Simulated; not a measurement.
**SnPN3: from a guess to a relaxed structure**

Aim: relax a trial structure of SnPN3 and see where it ends.

Computed with an electronic-structure code (DFT PBE, scalar-relativistic, plane waves, PAW, unless a step's input says otherwise).

## 1. The starting structure

It takes space group Pm-3m (No. 221, cubic). The conventional cell has a = 4.071 Å, b = 4.071 Å, c = 4.071 Å, α = 90.00°, β = 90.00°, γ = 90.00°. Sn (site symmetry m-3m) has 6 N at 2.04 Å as nearest neighbours. P (site symmetry m-3m) is surrounded by 12 N at 2.88 Å. N (site symmetry 4/mmm) has 2 Sn at 2.04 Å as nearest neighbours.

Structure file:

```
Sn P N
1.0
     4.07053    0.00000    0.00000
     0.00000    4.07053    0.00000
     0.00000    0.00000    4.07053
Sn P N
1 1 3
Direct
  0.00000 0.00000 0.00000
  0.50000 0.50000 0.50000
  0.50000 0.00000 0.00000
  0.00000 0.50000 0.00000
  0.00000 0.00000 0.50000
```

A structure generator made this guess: species swapped into a database cell of RbFeCl3 (Pm-3m, No. 221), with P on the Rb sites, Sn on the Fe sites and N on the Cl sites. Its size is a rough estimate.

## 2. A first look at the guess

File input.yaml:

```yaml
crystal:
  lattice:
    - [4.07052519, 0.0, 0.0]
    - [0.0, 4.07052519, 0.0]
    - [0.0, 0.0, 4.07052519]
  atoms:
    - { symbol: Sn, position: [0.0, 0.0, 0.0] }
    - { symbol: P, position: [0.5, 0.5, 0.5] }
    - { symbol: "N", position: [0.5, 0.0, 0.0] }
    - { symbol: "N", position: [0.0, 0.5, 0.0] }
    - { symbol: "N", position: [0.0, 0.0, 0.5] }
basis:
  ecutwfc: 420
kpoints:
  mp_grid: { grid: [4, 4, 4] }
hamiltonian:
  xc: pbe
scf:
  occupations: { method: gaussian, width: 0.1 }
  lower_state_search: "off"
output:
  forces: true
  stress: true
  eigenvalues: true
```

Launch:

```bash
dft run input.yaml --threads 1 --pin off --max-ram 2048MiB --backend cpu --events-out ev --progress --plain --runs-dir out
```

Output (excerpt; [...] marks lines left out):

```text
[...]
SCF converged after 8 iterations
Free energy (F): -7921.035256 eV
[...]
E sigma→0 (E₀):  -7921.014748 eV
Entropy (-TS):   -0.041015 eV (-8.203 meV/atom)
Fermi energy:    7.842289 eV
[...]
--- Forces (eV/Å), atoms counted from 1 ---
  atom   1  Sn    -0.00000000    -0.00000000    -0.00000000
  atom   2  P      0.00000000     0.00000000     0.00000000
  atom   3  N      0.00000000    -0.00000000     0.00000000
  atom   4  N      0.00000000    -0.00000000     0.00000000
  atom   5  N      0.00000000    -0.00000000    -0.00000000
[...]
--- Stress (GPa, compression-positive) ---
        4.816360      -0.000000       0.000000
        0.000000       4.816360       0.000000
        0.000000       0.000000       4.816360
  P = ⅓ Tr σ = 4.8164 GPa (48.164 kbar)
--- Band table (eV; the first three rows and the last of 10) ---
  k-point 0: bands = ["-12.7451", "-12.7451", "-12.1004", "-12.1004", "-12.1004", "-8.1721", "-3.3274", "-3.3274", "-0.8254", "2.4443", "2.4443", "2.4443", "6.4932", "6.4932", "6.4932", "7.3594", "7.3594", "7.3594", "10.3817", "10.3817", "10.3817", "10.8802"]
[...]
```

It took 1.2 s on 1 thread of Arm Neoverse V2, shared host; peak memory 0.3 GiB.

The probe gives pressure 4.8 GPa, largest force 0.00 eV/Å, gap on this mesh none (metal). A guess like this is first relaxed loosely on the coarse mesh.

## 3. A loose first relaxation

Edit input.yaml of step 2 so:

```diff
@@ -24 +24,6 @@
   eigenvalues: true
+relax:
+  adjacent_minimum: "off"
+  f_tol: 0.04
+  max_steps: 70
+  cell: { stress_tol: 0.4 }
```

Launch:

```bash
dft run input.yaml --threads 1 --pin off --max-ram 2048MiB --backend cpu --events-out ev --progress --plain --runs-dir out
```

Output:

```text
Warning: RAYON_NUM_THREADS=1 ignored (pool sized by the plan → 1); use --threads N
Engine: dft, aarch64-unknown-linux-gnu
Pseudopotentials: kind: paw
Pseudopotential: Sn, paw, valence charge 14, recommended cutoff 420 eV (normal), Sn.paw
Pseudopotential: P, paw, valence charge 5, recommended cutoff 420 eV (normal), P.paw
Pseudopotential: N, paw, valence charge 5, recommended cutoff 420 eV (normal), N.paw
Functional definition: PBE
  parameter kappa = 0.804
  parameter beta = 0.06672455060314922
  exchange = pbe_x(kappa = kappa, mu = beta*pi^2/3)
  correlation = pbe_c(beta = beta)
Crystal: 5 atoms, lattice volume = 67.445 Å³
Basis set: ecut = 420 eV, 1357 PW (Γ), exchange–correlation on 60×60×60 points (8 copies of the dense FFT grid, shifted against one another)
Bands: 22, of which v1, the nominal top of the filled ones, is band 17 counted from 1 (16 counted from 0)
Symmetry: 48 space group operations
Space group: Pm-3m (ITA 221), of the structure as read, at distance tolerance 4.1e-5 Å
k-points: 10 of 64
Non-local potential: Sn, projectors of the file, l = 0: 2, l = 1: 2, l = 2: 2, l = 3: 2
Non-local potential: P, projectors of the file, l = 0: 2, l = 1: 2, l = 2: 2
Non-local potential: N, projectors of the file, l = 0: 2, l = 1: 2, l = 2: 1
PAW form: soft (Blöchl's): semilocal exchange-correlation on the pseudo side does not see the compensation charge
PAW one-centre angular grid: Sn, 590 points (default); XC on 64 Gauss nodes
PAW one-centre angular grid: P, 110 points (default); XC on 64 Gauss nodes
PAW one-centre angular grid: N, 110 points (default); XC on 64 Gauss nodes
Initial density: superposition of atomic densities (neutral atoms: chi_scale 0, normalization atom), corrected by the library's trained network
Initial wavefunctions: pseudopotential atomic-orbital guess
Functional: x = pbe(κ = 0.804, μ = 0.2195149727645171), c = pbe(β = 0.06672455060314922)
SCF iter   1: F=—  HF=-7921.058475 eV  |F-HF|=—  |Δ(HF+E_count)|=         —  Δρ=1.43e-2  dr2=2.74e-1  ethr=1.77e-3  ⟨swp⟩=7.5  Hψ=1213  notcnv=0
preconditioner: auto → Resta (q_TF=auto, 2.434 Å⁻¹)  ε∞=5.5  [insulator: Δε(μ)=0.120 eV  Ē_g=12.467 eV  σ=0.100 eV  W_gap=0.61  n_scr=18 (ndim 8)  ℏωp=26.4 eV  f_vac=0.000  D(μ)=6.04/eV (n_scr^D=80)  ε∞_Penn≈5.5]
SCF iter   2: F=—  HF=-7921.038106 eV  |F-HF|=—  |Δ(HF+E_count)|=   2.04e-2  Δρ=5.96e-3  dr2=5.04e-2  ethr=8.06e-4  ⟨swp⟩=1.0  Hψ=300  notcnv=0
preconditioner: auto → Kerker (q_TF=auto, 2.434 Å⁻¹)  [metal: Δε(μ)=0.082 eV  Ē_g=12.473 eV  σ=0.100 eV  W_gap=0.44  n_scr=18 (ndim 8)  ℏωp=26.4 eV  f_vac=0.000  D(μ)=7.57/eV (n_scr^D=92)]
SCF iter   3: F=—  HF=-7921.035066 eV  |F-HF|=—  |Δ(HF+E_count)|=   3.04e-3  Δρ=1.60e-3  dr2=1.51e-3  ethr=1.48e-4  ⟨swp⟩=1.5  Hψ=223  notcnv=0
SCF iter   4: F=—  HF=-7921.035404 eV  |F-HF|=—  |Δ(HF+E_count)|=   3.38e-4  Δρ=1.21e-3  dr2=1.89e-3  ethr=4.45e-6  ⟨swp⟩=2.6  Hψ=306  notcnv=0
SCF iter   5: F=—  HF=-7921.035276 eV  |F-HF|=—  |Δ(HF+E_count)|=   1.28e-4  Δρ=5.24e-5  dr2=2.99e-6  ethr=4.45e-6  ⟨swp⟩=1.0  Hψ=218  notcnv=0
SCF iter   6: F=—  HF=-7921.035256 eV  |F-HF|=—  |Δ(HF+E_count)|=   1.99e-5  Δρ=8.71e-5  dr2=9.24e-6  ethr=8.81e-9  ⟨swp⟩=2.6  Hψ=414  notcnv=0
SCF iter   7: F=—  HF=-7921.035256 eV  |F-HF|=—  |Δ(HF+E_count)|=   4.55e-7  Δρ=1.30e-5  dr2=1.88e-7  ethr=8.81e-9  ⟨swp⟩=2.0  Hψ=293  notcnv=0
SCF iter   8: F=-7921.035256 eV  HF=-7921.035256 eV  |F-HF|=2.22e-8  |Δ(HF+E_count)|=   5.19e-9  Δρ=4.96e-6  dr2=2.86e-8  ethr=2.94e-10  ⟨swp⟩=7.2  Hψ=928  notcnv=0
SCF 1 converged in 8 iterations: F = -7921.035256 eV  dr2 = 2.86e-8
relax step   1: F+E_penalty+E_count = -7921.03525587 eV  Δ(F+E_penalty+E_count) = +0.000e0 eV  max|allowed force component| = 1.557e-29 eV/Å  Δτ_max = 0.0000 Å  P = +4.816 GPa  Ω = 67.445 Å³  (8 SCF iters, dr2 threshold 1.00e-7 eV, accepted)
Crystal: 5 atoms, lattice volume = 69.811 Å³
Initial density: handed on by an earlier stage of this run
Initial wavefunctions: those handed on with the density
iter 1 solved again at ethr=8.26e-4 eV; its pass at ethr=3.10e-3 eV (dr2=2.81e-1 eV) is discarded
SCF iter   1: F=—  HF=-7921.087625 eV  |F-HF|=—  |Δ(HF+E_count)|=         —  Δρ=1.41e-2  dr2=2.82e-1  ethr=8.26e-4  ⟨swp⟩=1.2  Hψ=1433  notcnv=0
preconditioner: auto → Resta (q_TF=auto, 2.420 Å⁻¹)  ε∞=5.5  [insulator: Δε(μ)=0.116 eV  Ē_g=12.266 eV  σ=0.100 eV  W_gap=0.59  n_scr=18 (ndim 8)  ℏωp=25.9 eV  f_vac=0.000  D(μ)=6.18/eV (n_scr^D=80)  ε∞_Penn≈5.5]
SCF iter   2: F=—  HF=-7921.063987 eV  |F-HF|=—  |Δ(HF+E_count)|=   2.36e-2  Δρ=5.59e-3  dr2=4.69e-2  ethr=8.26e-4  ⟨swp⟩=1.7  Hψ=230  notcnv=0
SCF iter   3: F=—  HF=-7921.060284 eV  |F-HF|=—  |Δ(HF+E_count)|=   3.70e-3  Δρ=1.87e-3  dr2=2.63e-3  ethr=1.38e-4  ⟨swp⟩=1.7  Hψ=227  notcnv=0
SCF iter   4: F=—  HF=-7921.060280 eV  |F-HF|=—  |Δ(HF+E_count)|=   3.82e-6  Δρ=1.10e-3  dr2=1.91e-3  ethr=7.73e-6  ⟨swp⟩=1.8  Hψ=230  notcnv=0
SCF iter   5: F=—  HF=-7921.060192 eV  |F-HF|=—  |Δ(HF+E_count)|=   8.79e-5  Δρ=6.66e-4  dr2=6.78e-4  ethr=5.60e-6  ⟨swp⟩=1.2  Hψ=222  notcnv=0
SCF iter   6: F=—  HF=-7921.060146 eV  |F-HF|=—  |Δ(HF+E_count)|=   4.66e-5  Δρ=1.65e-4  dr2=4.09e-5  ethr=1.99e-6  ⟨swp⟩=1.4  Hψ=224  notcnv=0
SCF iter   7: F=—  HF=-7921.060113 eV  |F-HF|=—  |Δ(HF+E_count)|=   3.28e-5  Δρ=1.26e-5  dr2=2.28e-7  ethr=1.47e-9  ⟨swp⟩=6.2  Hψ=1137  notcnv=0
SCF iter   8: F=-7921.060113 eV  HF=-7921.060113 eV  |F-HF|=2.86e-8  |Δ(HF+E_count)|=   1.03e-8  Δρ=6.24e-6  dr2=3.61e-8  ethr=6.70e-10  ⟨swp⟩=3.0  Hψ=716  notcnv=0
SCF 2 converged in 8 iterations: F = -7921.060113 eV  dr2 = 3.61e-8
relax step   2: F+E_penalty+E_count = -7921.06011272 eV  Δ(F+E_penalty+E_count) = -2.486e-2 eV  max|allowed force component| = 1.446e-30 eV/Å  Δτ_max = 0.0000 Å  P = -0.283 GPa  Ω = 69.811 Å³  energy of the carried Pulay correction = -7.385e-3 eV  (8 SCF iters, dr2 threshold 5.00e-7 eV, accepted)
Initial wavefunctions: pseudopotential atomic-orbital guess (no wavefunctions were taken with the density)
iter 1 solved again at ethr=5.66e-8 eV; its pass at ethr=3.10e-3 eV (dr2=1.92e-5 eV) is discarded
SCF iter   1: F=—  HF=-7921.068968 eV  |F-HF|=—  |Δ(HF+E_count)|=         —  Δρ=2.17e-4  dr2=1.38e-5  ethr=5.66e-8  ⟨swp⟩=4.4  Hψ=1946  notcnv=0
preconditioner: auto → Kerker (q_TF=auto, 2.420 Å⁻¹)  [metal: Δε(μ)=0.049 eV  Ē_g=12.310 eV  σ=0.100 eV  W_gap=0.26  n_scr=18 (ndim 8)  ℏωp=25.9 eV  f_vac=0.000  D(μ)=8.48/eV (n_scr^D=122)]
SCF iter   2: F=—  HF=-7921.068947 eV  |F-HF|=—  |Δ(HF+E_count)|=   2.02e-5  Δρ=1.08e-4  dr2=2.93e-6  ethr=4.07e-8  ⟨swp⟩=2.2  Hψ=375  notcnv=0
SCF iter   3: F=—  HF=-7921.068953 eV  |F-HF|=—  |Δ(HF+E_count)|=   5.33e-6  Δρ=1.27e-5  dr2=5.11e-8  ethr=8.61e-9  ⟨swp⟩=2.2  Hψ=323  notcnv=0
SCF iter   4: F=—  HF=-7921.068953 eV  |F-HF|=—  |Δ(HF+E_count)|=   4.66e-8  Δρ=3.32e-6  dr2=6.70e-9  ethr=1.50e-10  ⟨swp⟩=2.2  Hψ=404  notcnv=0
iter 5 did not close the SCF: its close was put off for the readings that it lacked (scf_convergence_deferred on its scf_iter line)
SCF iter   5: F=-7921.068953 eV  HF=-7921.068953 eV  |F-HF|=4.87e-10  |Δ(HF+E_count)|=  7.26e-10  Δρ=1.02e-6  dr2=9.24e-10  ethr=1.97e-11  ⟨swp⟩=2.0  Hψ=339  notcnv=0
SCF iter   6: F=-7921.068953 eV  HF=-7921.068953 eV  |F-HF|=1.82e-12  |Δ(HF+E_count)|=  1.08e-10  Δρ=1.92e-7  dr2=1.71e-11  ethr=2.72e-12  ⟨swp⟩=6.1  Hψ=944  notcnv=0
SCF 3 converged in 6 iterations: F = -7921.068953 eV  dr2 = 1.71e-11
relax step   3: F+E_penalty+E_count = -7921.06895282 eV  Δ(F+E_penalty+E_count) = -8.840e-3 eV  max|allowed force component| = 7.954e-31 eV/Å  Δτ_max = 0.0000 Å  P = -0.123 GPa  Ω = 69.811 Å³  stress off target by 1.23e-1 GPa  SCF on the basis re-selected at this cell (its energy is not comparable with the rows above)  (6 SCF iters)
basis re-selected at this cell: Δ(F+E_penalty+E_count) = -8.840e-3 eV, ΔP = +0.161 GPa vs the last step (what re-selecting the basis moved, of the pressure what is left beyond the Pulay correction that the steps carried, after the strain that the cell walked since its last selection, with what the two solves' SCF thresholds leave and, on support functions, any second-order correction that the steps lacked; it is no measure of the basis error at this ecutwfc). This SCF's stress stands 1.23e-1 GPa from its target on what of the cell is left free (relax.cell.stress_tol is 4.00e-1 GPa) and its largest allowed force component is 7.95e-31 eV/Å (relax.f_tol is 4.00e-2 eV/Å): within both
SCF converged after 6 iterations
Free energy (F): -7921.068953 eV
Harris-Foulkes:  -7921.068953 eV  (|F-HF|=1.82e-12)
Internal energy: -7921.026576 eV  (E = F + TS)
E sigma→0 (E₀):  -7921.047765 eV
Entropy (-TS):   -0.042377 eV (-8.475 meV/atom)
Fermi energy:    7.392498 eV
--- Per-component energies (eV) ---
  E_band       = -88.371793
  E_kinetic    = 626.234962
  E_local      = -1832.603435  (includes V_loc(G=0)·N_el)
  E_nonlocal   = 144.740530
  E_hartree    = 888.384478
  E_xc         = -611.680394
  E_vxc        = -370.238801  (∫ρ·V_xc dr)
  E_paw        = -5095.251012  (= ΣΔE_a)
  E_vpaw       = -433.274167  (= ΣTr[D̂ρ^β])
  E_aug_tail   = 0.000267  (compensation charges beyond the density's cutoff)
  E_ewald      = -2040.851972
  E_smearing   = -0.042377  (= −TS)
  E_closure    = 0.000000  (closes the sum)
  Σ components = -7921.068953   (vs F -7921.068953, Δ=0.00e0)
--- Forces (eV/Å), atoms counted from 1 ---
  atom   1  Sn     0.00000000    -0.00000000    -0.00000000
  atom   2  P      0.00000000    -0.00000000     0.00000000
  atom   3  N      0.00000000     0.00000000    -0.00000000
  atom   4  N     -0.00000000    -0.00000000     0.00000000
  atom   5  N     -0.00000000     0.00000000     0.00000000
  max |Σ_I F_I| component: 1.28e-30 eV/Å
--- Stress (GPa, compression-positive) ---
       -0.122613      -0.000000       0.000000
       -0.000000      -0.122613      -0.000000
        0.000000      -0.000000      -0.122613
  P = ⅓ Tr σ = -0.1226 GPa (-1.226 kbar)
--- Band table (eV; the first three rows and the last of 10) ---
  k-point 0: bands = ["-13.2068", "-13.2068", "-12.6369", "-12.6369", "-12.6369", "-8.3839", "-3.8546", "-3.8546", "-1.2978", "2.1507", "2.1507", "2.1507", "6.0793", "6.0793", "6.0793", "6.9422", "6.9422", "6.9422", "9.8063", "9.8063", "9.8063", "9.9474"]
  k-point 1: bands = ["-13.2057", "-13.1322", "-12.6462", "-12.6462", "-12.6366", "-8.0245", "-4.8903", "-3.8301", "-1.5270", "2.4424", "2.4424", "3.1741", "5.7101", "5.8319", "5.8319", "6.6220", "6.8669", "6.8669", "8.7320", "9.4272", "9.4272", "11.6973"]
  k-point 2: bands = ["-13.2045", "-13.0563", "-12.6555", "-12.6555", "-12.6363", "-7.2699", "-6.2259", "-3.8053", "-1.6276", "2.8252", "2.8252", "3.6903", "5.3604", "5.3604", "6.3340", "6.5220", "6.9483", "6.9483", "7.0996", "9.0864", "9.0864", "13.8980"]
  k-point 9: bands = ["-12.9577", "-12.9577", "-12.6753", "-12.6753", "-12.6753", "-5.8305", "-5.8305", "-5.8305", "-1.7979", "-1.6107", "3.1484", "3.1484", "3.1484", "7.5720", "7.5720", "8.1931", "8.1931", "8.1931", "10.0296", "10.0296", "10.0296", "14.8328"]
--- Relaxed structure (2 steps of the walk, 2 accepted, 1 SCFs on fresh bases) ---
  F+E_penalty+E_count = -7921.06895282 eV   max|allowed force component| = 7.954e-31 eV/Å   (the final SCF, on the basis selected at the relaxed cell)
  cell:  # Å, volume = 69.8106 Å³
    - [4.117564069614507, -6.419766481290786e-35, 0.0]
    - [-6.419766481290786e-35, 4.117564069614507, 6.419766481290786e-35]
    - [0.0, 6.419766481290786e-35, 4.117564069614507]
  atoms:
    - { symbol: Sn, position: [7.254819571313749e-34, -3.1542693788320646e-34, 9.462808136496194e-35] }
    - { symbol: P, position: [0.5, 0.5, 0.5] }
    - { symbol: N, position: [0.5, 5.046831006131303e-34, 6.30853875766413e-35] }
    - { symbol: N, position: [-3.469696316715271e-34, 0.5, -3.1542693788320644e-35] }
    - { symbol: N, position: [-2.838842440948858e-34, -3.7851232545984777e-34, 0.5] }
```

It took 3.8 s on 1 thread of Arm Neoverse V2, shared host; peak memory 0.32 GiB.

Relaxation path:

```
step  energy from step 1 (eV/cell)  largest force component (eV/Å)  pressure (GPa)  volume (Å³)
   1                        0.0000                          0.0000            4.82        67.45
   2                       -0.0249                          0.0000           -0.28        69.81
   3                       -0.0337                          0.0000           -0.12        69.81
```

Step 1 is the start. Step 3 repeats the geometry before it on a plane-wave basis chosen anew for that cell, so its energy need not be comparable with the rows above.

|  | before | after | change |
| --- | --- | --- | --- |
| a (Å) | 4.071 | 4.118 | +1.2 % |
| b (Å) | 4.071 | 4.118 | +1.2 % |
| c (Å) | 4.071 | 4.118 | +1.2 % |
| volume (Å³/atom) | 13.49 | 13.96 | +3.5 % |
| shortest distance (Å) | 2.035 | 2.059 | +1.2 % |
| space group (0.01 Å) | Pm-3m | Pm-3m | same |

The run keeps the 48 symmetry operations of the start, so it could not have lowered the symmetry.

(Continued in part 2 of 2.)
